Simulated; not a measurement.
# Yb6Be: what a guessed cell relaxes into

Aim: relax a trial structure of Yb6Be and see where it ends.

Program: an electronic-structure code. Level of theory: DFT PBE, scalar-relativistic, plane waves, PAW. These are calculated values, not measurements.

## Step 1: The starting structure

Symmetry: Pm-3m, No. 221, cubic system. Conventional cell: a = 5.169 Å, b = 5.169 Å, c = 5.169 Å, α = 90.00°, β = 90.00°, γ = 90.00°. Around Yb (site symmetry 4mm) lie 5 Yb at 2.14 Å. Be (site symmetry m-3m) has 24 Yb at 3.81 Å as nearest neighbours.

Structure file:

```cif
data_structure
_symmetry_space_group_name_H-M 'Pm-3m'
_symmetry_Int_Tables_number 221
_cell_length_a 5.1694
_cell_length_b 5.1694
_cell_length_c 5.1694
_cell_angle_alpha 90.000
_cell_angle_beta 90.000
_cell_angle_gamma 90.000
_cell_volume 138.14
loop_
_atom_site_label
_atom_site_type_symbol
_atom_site_symmetry_multiplicity
_atom_site_Wyckoff_symbol
_atom_site_fract_x
_atom_site_fract_y
_atom_site_fract_z
_atom_site_occupancy
Yb1 Yb 6 f 0.20700 0.50000 0.50000 1
Be1 Be 1 a 0.00000 0.00000 0.00000 1
```

A structure generator made this guess: species swapped into a database cell of BaB6 (Pm-3m, No. 221), with Be on the Ba sites and Yb on the B sites. The dimensions are guesses.

## Step 2: A first look at the guess

The input, input.yaml:

```yaml
crystal:
  lattice:
    - [5.16939289, 0.0, 0.0]
    - [0.0, 5.16939289, 0.0]
    - [0.0, 0.0, 5.16939289]
  atoms:
    - { symbol: Yb, position: [0.207, 0.5, 0.5] }
    - { symbol: Yb, position: [0.5, 0.207, 0.5] }
    - { symbol: Yb, position: [0.793, 0.5, 0.5] }
    - { symbol: Yb, position: [0.5, 0.793, 0.5] }
    - { symbol: Yb, position: [0.5, 0.5, 0.207] }
    - { symbol: Yb, position: [0.5, 0.5, 0.793] }
    - { symbol: Be, position: [0.0, 0.0, 0.0] }
basis:
  ecutwfc: 420
kpoints:
  mp_grid: { grid: [4, 4, 4] }
hamiltonian:
  xc: pbe
scf:
  occupations: { method: gaussian, width: 0.1 }
  lower_state_search: "off"
output:
  forces: true
  stress: true
  eigenvalues: true
```

Command:

```console
$ dft run input.yaml --threads 1 --pin off --max-ram 2048MiB --backend cpu --events-out ev --progress --plain --runs-dir out
```

Standard output, shortened:

```text
[...]
SCF converged after 10 iterations
Free energy (F): -82819.235433 eV
[...]
E sigma→0 (E₀):  -82819.213160 eV
Entropy (-TS):   -0.044545 eV (-6.364 meV/atom)
Fermi energy:    17.053116 eV
[...]
--- Forces (eV/Å), atoms counted from 1 ---
  atom   1  Yb   -15.01710458     0.00000000     0.00000000
  atom   2  Yb    -0.00000000   -15.01710458     0.00000000
  atom   3  Yb    15.01710458    -0.00000000     0.00000000
  atom   4  Yb     0.00000000    15.01710458     0.00000000
  atom   5  Yb    -0.00000000     0.00000000   -15.01710458
  atom   6  Yb     0.00000000    -0.00000000    15.01710458
  atom   7  Be    -0.00000000     0.00000000    -0.00000000
[...]
--- Stress (GPa, compression-positive) ---
       88.900242      -0.000000       0.000000
       -0.000000      88.900242       0.000000
        0.000000       0.000000      88.900242
  P = ⅓ Tr σ = 88.9002 GPa (889.002 kbar)
--- Band table (eV; the first three rows and the last of 10) ---
[...]
```

Run time: 27 s. Hardware: 1 thread of Arm Neoverse V2, shared host; peak memory 0.44 GiB.

The probe gives pressure 88.9 GPa, largest force 15.02 eV/Å, gap on this mesh none (metal). A cheap, loose relaxation comes first.

## Step 3: Coarse relaxation

Edit input.yaml of step 2 so:

```diff
@@ -26 +26,6 @@
   eigenvalues: true
+relax:
+  adjacent_minimum: "off"
+  f_tol: 0.04
+  max_steps: 70
+  cell: { stress_tol: 0.4 }
```

Command:

```console
$ dft run input.yaml --threads 1 --pin off --max-ram 2048MiB --backend cpu --events-out ev --progress --plain --runs-dir out
```

Standard output:

```text
Warning: RAYON_NUM_THREADS=1 ignored (pool sized by the plan → 1); use --threads N
Engine: dft, aarch64-unknown-linux-gnu
Pseudopotentials: kind: paw
Pseudopotential: Yb, paw, valence charge 24, recommended cutoff 420 eV (normal), Yb.paw
Pseudopotential: Be, paw, valence charge 2, recommended cutoff 420 eV (normal), Be.paw
Functional definition: PBE
  parameter kappa = 0.804
  parameter beta = 0.06672455060314922
  exchange = pbe_x(kappa = kappa, mu = beta*pi^2/3)
  correlation = pbe_c(beta = beta)
Crystal: 7 atoms, lattice volume = 138.140 Å³
Basis set: ecut = 420 eV, 2721 PW (Γ), exchange–correlation on 72×72×72 points (8 copies of the dense FFT grid, shifted against one another)
Bands: 88, of which v1, the nominal top of the filled ones, is band 73 counted from 1 (72 counted from 0)
Symmetry: 48 space group operations
Space group: Pm-3m (ITA 221), of the structure as read, at distance tolerance 5.2e-5 Å
k-points: 10 of 64
Non-local potential: Yb, projectors of the file, l = 0: 3, l = 1: 2, l = 2: 2, l = 3: 3
Non-local potential: Be, projectors of the file, l = 0: 2, l = 1: 2, l = 2: 1
PAW form: soft (Blöchl's): semilocal exchange-correlation on the pseudo side does not see the compensation charge
PAW one-centre angular grid: Yb, 590 points (default); XC on 64 Gauss nodes
PAW one-centre angular grid: Be, 110 points (default); XC on 64 Gauss nodes
Initial density: superposition of atomic densities (neutral atoms: chi_scale 0, normalization atom), corrected by the library's trained network
Initial wavefunctions: pseudopotential atomic-orbital guess
Functional: x = pbe(κ = 0.804, μ = 0.2195149727645171), c = pbe(β = 0.06672455060314922)
SCF iter   1: F=—  HF=-82820.122128 eV  |F-HF|=—  |Δ(HF+E_count)|=         —  Δρ=5.85e-2  dr2=3.52e0  ethr=1.77e-3  ⟨swp⟩=21.5  Hψ=7553  notcnv=0  defer=3
preconditioner: auto → LDOS  [metal: Δε(μ)=0.056 eV  Ē_g=11.051 eV  σ=0.100 eV  W_gap=0.31  n_scr=56 (ndim 8)  ℏωp=36.6 eV  f_vac=0.030  D(μ)=9.98/eV (n_scr^D=92)  β→1.0]
SCF iter   2: F=—  HF=-82821.877525 eV  |F-HF|=—  |Δ(HF+E_count)|=    1.76e0  Δρ=9.16e-2  dr2=9.00e0  ethr=1.77e-3  ⟨swp⟩=8.6  Hψ=3276  notcnv=0  defer=84  recentre
SCF iter   3: F=—  HF=-82819.691091 eV  |F-HF|=—  |Δ(HF+E_count)|=    2.19e0  Δρ=4.90e-2  dr2=2.06e0  ethr=1.77e-3  ⟨swp⟩=7.3  Hψ=2857  notcnv=0  defer=103
SCF iter   4: F=—  HF=-82819.222660 eV  |F-HF|=—  |Δ(HF+E_count)|=   4.68e-1  Δρ=8.23e-3  dr2=6.85e-2  ethr=1.41e-3  ⟨swp⟩=7.1  Hψ=1948  notcnv=0  defer=78
SCF iter   5: F=—  HF=-82819.231771 eV  |F-HF|=—  |Δ(HF+E_count)|=   9.11e-3  Δρ=2.99e-3  dr2=7.42e-3  ethr=4.70e-5  ⟨swp⟩=4.7  Hψ=2945  notcnv=0  defer=73
SCF iter   6: F=—  HF=-82819.235202 eV  |F-HF|=—  |Δ(HF+E_count)|=   3.43e-3  Δρ=6.36e-4  dr2=2.72e-4  ethr=5.08e-6  ⟨swp⟩=5.0  Hψ=2088  notcnv=0  defer=73
SCF iter   7: F=—  HF=-82819.235729 eV  |F-HF|=—  |Δ(HF+E_count)|=   5.27e-4  Δρ=2.50e-4  dr2=8.50e-5  ethr=1.86e-7  ⟨swp⟩=8.4  Hψ=3426  notcnv=0  defer=73
SCF iter   8: F=—  HF=-82819.235430 eV  |F-HF|=—  |Δ(HF+E_count)|=   2.99e-4  Δρ=6.71e-5  dr2=5.16e-6  ethr=5.82e-8  ⟨swp⟩=4.0  Hψ=2045  notcnv=0  defer=73
SCF iter   9: F=—  HF=-82819.235433 eV  |F-HF|=—  |Δ(HF+E_count)|=   2.73e-6  Δρ=1.64e-5  dr2=2.72e-7  ethr=3.54e-9  ⟨swp⟩=6.4  Hψ=3495  notcnv=0  defer=73
SCF iter  10: F=-82819.235433 eV  HF=-82819.235433 eV  |F-HF|=7.36e-9  |Δ(HF+E_count)|=   3.66e-7  Δρ=4.48e-6  dr2=1.54e-8  ethr=6.85e-11  ⟨swp⟩=62.3  Hψ=25949  notcnv=0
SCF 1 converged in 10 iterations: F = -82819.235433 eV  dr2 = 1.54e-8
relax step   1: F+E_penalty+E_count = -82819.23543312 eV  Δ(F+E_penalty+E_count) = +0.000e0 eV  max|allowed force component| = 1.502e1 eV/Å  Δτ_max = 0.0000 Å  P = +88.900 GPa  Ω = 138.140 Å³  (10 SCF iters, dr2 threshold 1.00e-7 eV, accepted)
[... from here on, the SCF cycles and remarks between the steps are left out ...]
relax step   2: F+E_penalty+E_count = -82831.00008761 eV  Δ(F+E_penalty+E_count) = -1.176e1 eV  max|allowed force component| = 1.790e0 eV/Å  Δτ_max = 0.0761 Å  P = +45.023 GPa  Ω = 159.332 Å³  energy of the carried Pulay correction = -4.464e-2 eV  (10 SCF iters, dr2 threshold 7.00e-7 eV, accepted)
relax step   3: F+E_penalty+E_count = -82836.09457800 eV  Δ(F+E_penalty+E_count) = -5.094e0 eV  max|allowed force component| = 1.827e0 eV/Å  Δτ_max = 0.0033 Å  P = +27.990 GPa  Ω = 182.653 Å³  energy of the carried Pulay correction = -8.547e-2 eV  (11 SCF iters, dr2 threshold 7.00e-7 eV, accepted)
relax step   4: F+E_penalty+E_count = -82839.73257135 eV  Δ(F+E_penalty+E_count) = -3.638e0 eV  max|allowed force component| = 1.301e0 eV/Å  Δτ_max = 0.0111 Å  P = +17.731 GPa  Ω = 208.093 Å³  energy of the carried Pulay correction = -1.227e-1 eV  (11 SCF iters, dr2 threshold 7.00e-7 eV, accepted)
relax step   5: F+E_penalty+E_count = -82841.95281350 eV  Δ(F+E_penalty+E_count) = -2.220e0 eV  max|allowed force component| = 8.069e-1 eV/Å  Δτ_max = 0.0107 Å  P = +6.350 GPa  Ω = 236.527 Å³  energy of the carried Pulay correction = -1.574e-1 eV  (10 SCF iters, dr2 threshold 7.00e-7 eV, accepted)
relax step   6: F+E_penalty+E_count = -82842.22388374 eV  Δ(F+E_penalty+E_count) = -2.711e-1 eV  max|allowed force component| = 4.037e-1 eV/Å  Δτ_max = 0.0114 Å  P = -2.482 GPa  Ω = 256.443 Å³  energy of the carried Pulay correction = -1.785e-1 eV  (11 SCF iters, dr2 threshold 7.00e-7 eV, accepted)
relax step   7: F+E_penalty+E_count = -82842.27503045 eV  Δ(F+E_penalty+E_count) = -5.115e-2 eV  max|allowed force component| = 3.430e-1 eV/Å  Δτ_max = 0.0011 Å  P = -0.062 GPa  Ω = 251.084 Å³  energy of the carried Pulay correction = -1.731e-1 eV  (8 SCF iters, dr2 threshold 7.00e-7 eV, accepted)
relax step   8: F+E_penalty+E_count = -82842.28601414 eV  Δ(F+E_penalty+E_count) = -1.098e-2 eV  max|allowed force component| = 8.781e-4 eV/Å  Δτ_max = 0.0086 Å  P = +0.037 GPa  Ω = 251.007 Å³  energy of the carried Pulay correction = -1.730e-1 eV  (8 SCF iters, dr2 threshold 7.00e-7 eV, accepted)
relax step   9: F+E_penalty+E_count = -82844.01649262 eV  Δ(F+E_penalty+E_count) = -1.730e0 eV  max|allowed force component| = 1.799e-1 eV/Å  Δτ_max = 0.0000 Å  P = +11.057 GPa  Ω = 251.007 Å³  stress off target by 1.11e1 GPa  SCF on the basis re-selected at this cell (its energy is not comparable with the rows above)  (22 SCF iters)
relax step  10: F+E_penalty+E_count = -82845.92825689 eV  Δ(F+E_penalty+E_count) = -1.912e0 eV  max|allowed force component| = 1.482e-1 eV/Å  Δτ_max = 0.0101 Å  P = +8.102 GPa  Ω = 283.143 Å³  energy of the carried Pulay correction = -6.284e-3 eV  (13 SCF iters, dr2 threshold 7.00e-7 eV, accepted)
relax step  11: F+E_penalty+E_count = -82847.38628426 eV  Δ(F+E_penalty+E_count) = -1.458e0 eV  max|allowed force component| = 3.075e-1 eV/Å  Δτ_max = 0.0017 Å  P = +5.943 GPa  Ω = 317.007 Å³  energy of the carried Pulay correction = -1.260e-2 eV  (14 SCF iters, dr2 threshold 7.00e-7 eV, accepted)
relax step  12: F+E_penalty+E_count = -82848.59185688 eV  Δ(F+E_penalty+E_count) = -1.206e0 eV  max|allowed force component| = 3.700e-1 eV/Å  Δτ_max = 0.0129 Å  P = +4.367 GPa  Ω = 353.472 Å³  energy of the carried Pulay correction = -1.902e-2 eV  (13 SCF iters, dr2 threshold 7.00e-7 eV, accepted)
relax step  13: F+E_penalty+E_count = -82849.49082628 eV  Δ(F+E_penalty+E_count) = -8.990e-1 eV  max|allowed force component| = 2.647e-1 eV/Å  Δτ_max = 0.0227 Å  P = +2.319 GPa  Ω = 393.671 Å³  energy of the carried Pulay correction = -2.567e-2 eV  (12 SCF iters, dr2 threshold 7.00e-7 eV, accepted)
relax step  14: F+E_penalty+E_count = -82849.78871993 eV  Δ(F+E_penalty+E_count) = -2.979e-1 eV  max|allowed force component| = 1.127e-1 eV/Å  Δτ_max = 0.0268 Å  P = -0.476 GPa  Ω = 435.686 Å³  energy of the carried Pulay correction = -3.215e-2 eV  (11 SCF iters, dr2 threshold 7.00e-7 eV, accepted)
relax step  15: F+E_penalty+E_count = -82849.79800138 eV  Δ(F+E_penalty+E_count) = -9.281e-3 eV  max|allowed force component| = 6.137e-2 eV/Å  Δτ_max = 0.0079 Å  P = +0.167 GPa  Ω = 428.909 Å³  energy of the carried Pulay correction = -3.114e-2 eV  (9 SCF iters, dr2 threshold 7.00e-7 eV, accepted)
relax step  16: F+E_penalty+E_count = -82849.79944823 eV  Δ(F+E_penalty+E_count) = -1.447e-3 eV  max|allowed force component| = 1.897e-3 eV/Å  Δτ_max = 0.0032 Å  P = +0.006 GPa  Ω = 430.489 Å³  energy of the carried Pulay correction = -3.137e-2 eV  (9 SCF iters, dr2 threshold 2.35e-7 eV, accepted)
relax step  17: F+E_penalty+E_count = -82850.40278223 eV  Δ(F+E_penalty+E_count) = -6.033e-1 eV  max|allowed force component| = 4.411e-2 eV/Å  Δτ_max = 0.0000 Å  P = +2.768 GPa  Ω = 430.489 Å³  stress off target by 2.77e0 GPa  SCF on the basis re-selected at this cell (its energy is not comparable with the rows above)  (21 SCF iters)
relax step  18: F+E_penalty+E_count = -82850.99518954 eV  Δ(F+E_penalty+E_count) = -5.924e-1 eV  max|allowed force component| = 1.416e-2 eV/Å  Δτ_max = 0.0202 Å  P = +2.214 GPa  Ω = 468.675 Å³  energy of the carried Pulay correction = -6.333e-3 eV  (11 SCF iters, dr2 threshold 7.00e-7 eV, accepted)
relax step  19: F+E_penalty+E_count = -82851.53926120 eV  Δ(F+E_penalty+E_count) = -5.441e-1 eV  max|allowed force component| = 1.391e-2 eV/Å  Δτ_max = 0.0165 Å  P = +1.575 GPa  Ω = 515.828 Å³  energy of the carried Pulay correction = -1.306e-2 eV  (12 SCF iters, dr2 threshold 7.00e-7 eV, accepted)
relax step  20: F+E_penalty+E_count = -82851.95501439 eV  Δ(F+E_penalty+E_count) = -4.158e-1 eV  max|allowed force component| = 3.493e-2 eV/Å  Δτ_max = 0.0173 Å  P = +1.102 GPa  Ω = 567.326 Å³  energy of the carried Pulay correction = -1.932e-2 eV  (10 SCF iters, dr2 threshold 7.00e-7 eV, accepted)
relax step  21: F+E_penalty+E_count = -82852.24390175 eV  Δ(F+E_penalty+E_count) = -2.889e-1 eV  max|allowed force component| = 6.606e-2 eV/Å  Δτ_max = 0.0157 Å  P = +0.654 GPa  Ω = 622.142 Å³  energy of the carried Pulay correction = -2.503e-2 eV  (10 SCF iters, dr2 threshold 7.00e-7 eV, accepted)
relax step  22: F+E_penalty+E_count = -82852.35655695 eV  Δ(F+E_penalty+E_count) = -1.127e-1 eV  max|allowed force component| = 4.981e-2 eV/Å  Δτ_max = 0.0082 Å  P = -0.010 GPa  Ω = 678.879 Å³  energy of the carried Pulay correction = -3.011e-2 eV  (11 SCF iters, dr2 threshold 7.00e-7 eV, accepted)
relax step  23: F+E_penalty+E_count = -82852.35811789 eV  Δ(F+E_penalty+E_count) = -1.561e-3 eV  max|allowed force component| = 1.796e-2 eV/Å  Δτ_max = 0.0040 Å  P = +0.010 GPa  Ω = 676.908 Å³  energy of the carried Pulay correction = -2.995e-2 eV  (8 SCF iters, dr2 threshold 1.55e-7 eV, accepted)
relax step  24: F+E_penalty+E_count = -82852.50155021 eV  Δ(F+E_penalty+E_count) = -1.434e-1 eV  max|allowed force component| = 8.915e-3 eV/Å  Δτ_max = 0.0000 Å  P = +0.453 GPa  Ω = 676.908 Å³  stress off target by 4.53e-1 GPa  SCF on the basis re-selected at this cell (its energy is not comparable with the rows above)  (10 SCF iters)
relax step  25: F+E_penalty+E_count = -82852.58086478 eV  Δ(F+E_penalty+E_count) = -7.931e-2 eV  max|allowed force component| = 7.261e-3 eV/Å  Δτ_max = 0.0065 Å  P = +0.280 GPa  Ω = 714.492 Å³  energy of the carried Pulay correction = -5.407e-3 eV  (10 SCF iters, dr2 threshold 5.13e-7 eV, accepted)
relax step  26: F+E_penalty+E_count = -82852.63759834 eV  Δ(F+E_penalty+E_count) = -5.673e-2 eV  max|allowed force component| = 2.786e-3 eV/Å  Δτ_max = 0.0095 Å  P = +0.068 GPa  Ω = 776.632 Å³  energy of the carried Pulay correction = -1.338e-2 eV  (13 SCF iters, accepted)
relax step  27: F+E_penalty+E_count = -82852.64015409 eV  Δ(F+E_penalty+E_count) = -2.556e-3 eV  max|allowed force component| = 9.045e-6 eV/Å  Δτ_max = 0.0031 Å  P = +0.008 GPa  Ω = 798.813 Å³  energy of the carried Pulay correction = -1.597e-2 eV  (11 SCF iters, accepted)
Basis set: ecut = 420 eV, 15515 PW (Γ), exchange–correlation on 128×128×128 points (8 copies of the dense FFT grid, shifted against one another)
iter 1 solved again at ethr=7.05e-7 eV; its pass at ethr=3.10e-3 eV (dr2=1.03e-3 eV) is discarded
SCF iter   1: F=—  HF=-82852.661352 eV  |F-HF|=—  |Δ(HF+E_count)|=         —  Δρ=1.89e-4  dr2=4.46e-5  ethr=7.05e-7  ⟨swp⟩=3.7  Hψ=7274  notcnv=0
preconditioner: auto → LDOS  [metal: Δε(μ)=0.047 eV  Ē_g=1.412 eV  σ=0.100 eV  W_gap=0.25  n_scr=122 (ndim 8)  ℏωp=13.0 eV  f_vac=0.508  D(μ)=7.96/eV (n_scr^D=26)  β→1.0]
SCF iter   2: F=—  HF=-82852.663030 eV  |F-HF|=—  |Δ(HF+E_count)|=   1.68e-3  Δρ=9.67e-4  dr2=6.18e-3  ethr=3.05e-8  ⟨swp⟩=4.4  Hψ=2633  notcnv=0
SCF iter   3: F=—  HF=-82852.661602 eV  |F-HF|=—  |Δ(HF+E_count)|=   1.43e-3  Δρ=4.31e-4  dr2=1.22e-3  ethr=3.05e-8  ⟨swp⟩=4.6  Hψ=2753  notcnv=0
SCF iter   4: F=—  HF=-82852.661366 eV  |F-HF|=—  |Δ(HF+E_count)|=   2.35e-4  Δρ=6.42e-5  dr2=2.25e-5  ethr=3.05e-8  ⟨swp⟩=3.0  Hψ=2042  notcnv=0
SCF iter   5: F=—  HF=-82852.661380 eV  |F-HF|=—  |Δ(HF+E_count)|=   1.33e-5  Δρ=3.01e-5  dr2=1.19e-5  ethr=1.54e-8  ⟨swp⟩=2.3  Hψ=1631  notcnv=0
Step cancelled. What follows is not a result of the run: it is the report of the last solve that finished, which converged after 11 SCF iterations.
Free energy (F): -82852.640154 eV
Harris-Foulkes:  -82852.640154 eV  (|F-HF|=6.11e-10)
Internal energy: -82852.600348 eV  (E = F + TS)
E sigma→0 (E₀):  -82852.620251 eV
Entropy (-TS):   -0.039806 eV (-5.687 meV/atom)
Fermi energy:    1.348946 eV
--- Per-component energies (eV) ---
  E_band       = -1372.564821
  E_kinetic    = 2091.357039
  E_local      = -63146.260658  (includes V_loc(G=0)·N_el)
  E_nonlocal   = 3391.698635
  E_hartree    = 28432.425877
  E_xc         = -968.071937
  E_vxc        = -1198.945662  (∫ρ·V_xc dr)
  E_paw        = -44229.667903  (= ΣΔE_a)
  E_vpaw       = 624.728954  (= ΣTr[D̂ρ^β])
  E_aug_tail   = 0.000033  (compensation charges beyond the density's cutoff)
  E_ewald      = -8424.081434
  E_smearing   = -0.039806  (= −TS)
  E_closure    = -0.000000  (closes the sum)
  Σ components = -82852.640154   (vs F -82852.640154, Δ=0.00e0)
--- Forces (eV/Å), atoms counted from 1 ---
  atom   1  Yb     0.00000905     0.00000000    -0.00000000
  atom   2  Yb     0.00000000     0.00000905     0.00000000
  atom   3  Yb    -0.00000905    -0.00000000     0.00000000
  atom   4  Yb     0.00000000    -0.00000905    -0.00000000
  atom   5  Yb     0.00000000     0.00000000     0.00000905
  atom   6  Yb    -0.00000000    -0.00000000    -0.00000905
  atom   7  Be    -0.00000000    -0.00000000    -0.00000000
  max |Σ_I F_I| component: 9.98e-18 eV/Å
--- Stress (GPa, compression-positive) ---
       -0.010223       0.000000      -0.000000
        0.000000      -0.010223       0.000000
       -0.000000       0.000000      -0.010223
  P = ⅓ Tr σ = -0.0102 GPa (-0.102 kbar)
--- Band table (eV; the first three rows and the last of 10) ---
  k-point 0: bands = ["-50.7075", "-50.7019", "-50.7019", "-50.7019", "-50.7006", "-50.7006", "-23.2480", "-23.2480", "-23.2480", "-23.2361", "-23.2361", "-23.2361", "-23.2348", "-23.2016", "-23.2016", "-23.2016", "-23.1626", "-23.1626", "-23.1626", "-23.1068", "-23.1068", "-23.0848", "-23.0848", "-23.0848", "-2.2872", "-1.3243", "-0.0461", "-0.0461", "-0.0461", "0.1313", "0.1313", "0.8180", "0.8595", "0.8749", "0.8749", "0.8749", "0.8906", "0.8906", "0.8906", "0.8974", "0.8974", "0.8974", "0.8976", "0.8976", "0.9022", "0.9022", "0.9022", "0.9064", "0.9064", "0.9064", "0.9132", "0.9132", "0.9132", "0.9180", "0.9180", "0.9180", "0.9232", "0.9232", "0.9310", "0.9310", "0.9310", "0.9313", "0.9313", "0.9364", "0.9364", "0.9364", "0.9371", "0.9371", "0.9371", "0.9387", "0.9504", "0.9504", "0.9504", "1.1846", "1.8279", "1.8279", "1.8279", "1.9555", "1.9555", "1.9555", "2.2355", "2.2593", "2.4954", "2.4954", "2.5678", "2.5678", "2.5678", "2.5916"]
[... 3 lines left out ...]
End of that report.
Error: SIGTERM received: cancelled by the caller after 5 completed SCF iterations
```

Run time: 12 min. Hardware: 1 thread of Arm Neoverse V2, shared host.


(Continued in part 2 of 2.)
